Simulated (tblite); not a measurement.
**AlH2TeOF (SMILES [OH][Al]([F])[TeH]): IPEA1-xTB**

Aim: the vertical ionisation energy of AlH2TeOF at IPEA1-xTB, from 2 runs. Input form: an ASE script.

The calculation is run with tblite 0.8.0.

31 further runs of the same task are left out: 31 set aside as unsound or not needed.

## 1. Starting point

The species is AlH2TeOF (6 atoms), meant as a singlet with charge 0. SMILES: `[OH][Al]([F])[TeH]`. Geometry: a GFN2-xTB relaxation, a rough one for these elements and not checked as a minimum. This is one conformer, not always the lowest.

Bond lengths: O1–Al2 1.641 Å, Al2–F3 1.659 Å, Al2–Te4 2.502 Å, O1–H5 0.946 Å, Te4–H6 1.639 Å. Angles: O1–Al2–F3 120.9°, O1–Al2–Te4 117.5°, F3–Al2–Te4 121.5°, Al2–O1–H5 173.7°, Al2–Te4–H6 90.3°.

## 2. Energy and forces at IPEA1-xTB

geom.xyz reads:

```xyz
6

O      1.243580    -0.528420    -1.105180
Al     0.334520     0.016670     0.148020
F      1.037590     0.442870     1.589470
Te    -2.136940     0.184400    -0.202250
H      1.846770    -0.848370    -1.760280
H     -2.325510     0.732850     1.330210
```

job.py reads:

```python
import json
import numpy as np
from ase.io import read
from tblite.ase import TBLite
from ase.units import Hartree
from ase.units import Debye

molecule = read("geom.xyz")
start = molecule.get_positions()

molecule.calc = TBLite(method="IPEA1-xTB", accuracy=0.1, spin_polarization=1.0)
print(f"Potential energy: {molecule.get_potential_energy() / Hartree:.6f} Eh")
print(f"Dipole: {np.linalg.norm(molecule.get_dipole_moment()) / Debye:.4f} D")
print("Charges:", np.round(molecule.get_charges(), 4))
print("Forces (eV/angstrom):")
for a, F in zip(molecule, molecule.get_forces()):
    print(f"{a.symbol:<2} {F[0]:11.6f} {F[1]:11.6f} {F[2]:11.6f}")
json.dump(dict(energy=molecule.get_potential_energy(), forces=molecule.get_forces().tolist(), dipole=molecule.get_dipole_moment().tolist(), charges=molecule.get_charges().tolist(),
               symbols=molecule.get_chemical_symbols(), start=start.tolist(), final=molecule.positions.tolist()), open("results.json", "w"))
```

The run is started by

```bash
$ python job.py
```

What it wrote:

```text
------------------------------------------------------------
  cycle        total energy    energy error   density error
------------------------------------------------------------
      1     -16.26240051094  -1.6330584E+01   3.5681041E-01
      2     -16.47567684215  -2.1327633E-01   1.8765489E-01
      3     -16.47981042404  -4.1335819E-03   9.6328363E-02
      4     -16.49229575963  -1.2485336E-02   1.8095105E-02
      5     -16.49408985708  -1.7940974E-03   5.8465137E-03
      6     -16.49418333103  -9.3473954E-05   1.1643780E-03
      7     -16.49418866912  -5.3380858E-06   4.5616290E-04
      8     -16.49418966934  -1.0002181E-06   1.5646913E-04
      9     -16.49418974548  -7.6146655E-08   5.8817406E-05
     10     -16.49418976028  -1.4800715E-08   1.8050099E-06
------------------------------------------------------------

 total:                                   0.006 sec
Potential energy: -16.494190 Eh
Dipole: 1.8089 D
Charges: [-0.3889  0.3132 -0.3042  0.0544  0.2381  0.0873]
Forces (eV/angstrom):
O    -0.362220    0.188063    0.410856
Al   -1.339912   -0.005568   -0.446343
F    -0.085773   -0.074424   -0.244448
Te    1.328768    0.172861    0.944584
H     0.428185   -0.096631   -0.132005
H     0.030953   -0.184300   -0.532645
```

Wall time 0.71 s (1 thread of Intel Xeon at 2.70GHz, shared host).

## 3. The doublet cation, same level

calc.py reads:

```python
import json
import numpy as np
from ase import Atoms
from ase.units import Bohr
from tblite.ase import TBLite
from ase.units import Hartree
from ase.units import Debye

atoms = Atoms(["O", "Al", "F", "Te", "H", "H"], positions=Bohr * np.array([
    [2.350026, -0.998569, -2.088488],
    [0.632151, 0.031502, 0.279717],
    [1.960761, 0.836903, 3.003663],
    [-4.038231, 0.348465, -0.382197],
    [3.489890, -1.603187, -3.326447],
    [-4.394577, 1.384886, 2.513733],
]))
start = atoms.get_positions()

atoms.calc = TBLite(
    method="IPEA1-xTB",
    charge=1,
    multiplicity=2,
    accuracy=0.1,
    spin_polarization=1.0,
)
print(f"E: {atoms.get_potential_energy() / Hartree:.6f} Eh")
print(f"Dipole: {np.linalg.norm(atoms.get_dipole_moment()) / Debye:.4f} D")
for a, q in zip(atoms, atoms.get_charges()):
    print(f"{a.symbol}{a.index + 1} {q:+.4f}")
print("Forces (eV/angstrom):")
for a, F in zip(atoms, atoms.get_forces()):
    print(f"{a.symbol:<2} {F[0]:11.6f} {F[1]:11.6f} {F[2]:11.6f}")
json.dump(dict(energy=atoms.get_potential_energy(), forces=atoms.get_forces().tolist(), dipole=atoms.get_dipole_moment().tolist(), charges=atoms.get_charges().tolist(),
               symbols=atoms.get_chemical_symbols(), start=start.tolist(), final=atoms.positions.tolist()), open("results.json", "w"))
```

The run is started by

```bash
$ python calc.py
```

What it wrote:

```text
------------------------------------------------------------
  cycle        total energy    energy error   density error
------------------------------------------------------------
      1     -15.08084370692  -1.5149027E+01   4.5780303E-01
      2     -15.44490004130  -3.6405633E-01   3.8714141E-01
      3     -15.88886521369  -4.4396517E-01   2.2802152E-01
      4     -15.95012674607  -6.1261532E-02   1.2637787E-01
      5     -15.97825327361  -2.8126528E-02   4.6135912E-02
      6     -15.97924054074  -9.8726713E-04   3.1262000E-02
      7     -15.98123266232  -1.9921216E-03   5.9225104E-03
      8     -15.98131781563  -8.5153316E-05   2.9788414E-03
      9     -15.98129251109   2.5304543E-05   4.0157822E-03
     10     -15.98133377712  -4.1266035E-05   1.1854256E-03
     11     -15.98133645709  -2.6799655E-06   5.9314395E-04
     12     -15.98133751480  -1.0577125E-06   3.4055227E-05
     13     -15.98133749016   2.4643281E-08   1.0232456E-04
     14     -15.98133751683  -2.6670495E-08   8.6995692E-06
     15     -15.98133751700  -1.6922286E-10   3.7245257E-06
     16     -15.98133751702  -2.3554492E-11   2.2807551E-06
     17     -15.98133751704  -1.3852031E-11   5.2155765E-07
------------------------------------------------------------

 total:                                   0.010 sec
E: -15.981338 Eh
Dipole: 7.1766 D
O1 -0.3363
Al2 +0.5501
F3 -0.2299
Te4 +0.5243
H5 +0.2937
H6 +0.1981
Forces (eV/angstrom):
O    -0.919098    0.417020    0.866829
Al    0.758079   -0.116681   -0.069931
F    -0.672629   -0.227044   -0.875094
Te    0.385076    0.296107    0.974384
H     0.462465   -0.144133   -0.239690
H    -0.013892   -0.225268   -0.656498
```

Wall time 0.21 s (1 thread of Intel Xeon at 2.70GHz, shared host).

## 4. Results

At IPEA1-xTB:

| quantity | value |
| --- | --- |
| singlet AlH2TeOF: total energy | -16.49419 Eh |
| singlet AlH2TeOF: dipole moment | 1.81 D |
| singlet AlH2TeOF: largest force on an atom | 1.639 eV/Å |
| doublet cation: total energy | -15.98134 Eh |
| doublet cation: largest force on an atom | 1.330 eV/Å |
| vertical ionisation energy (to the doublet cation) | 13.955 eV |

**Reading.** Removing an electron at fixed nuclei costs 13.96 eV (322 kcal/mol). The largest force (singlet AlH2TeOF) is 1.64 eV/Å: the shape isn't a stationary point for this species at this level. No empirical shift is applied, and without it xTB methods put this difference several eV too high. Mulliken charges (singlet AlH2TeOF) run from -0.39 on O1 to +0.31 on Al2.
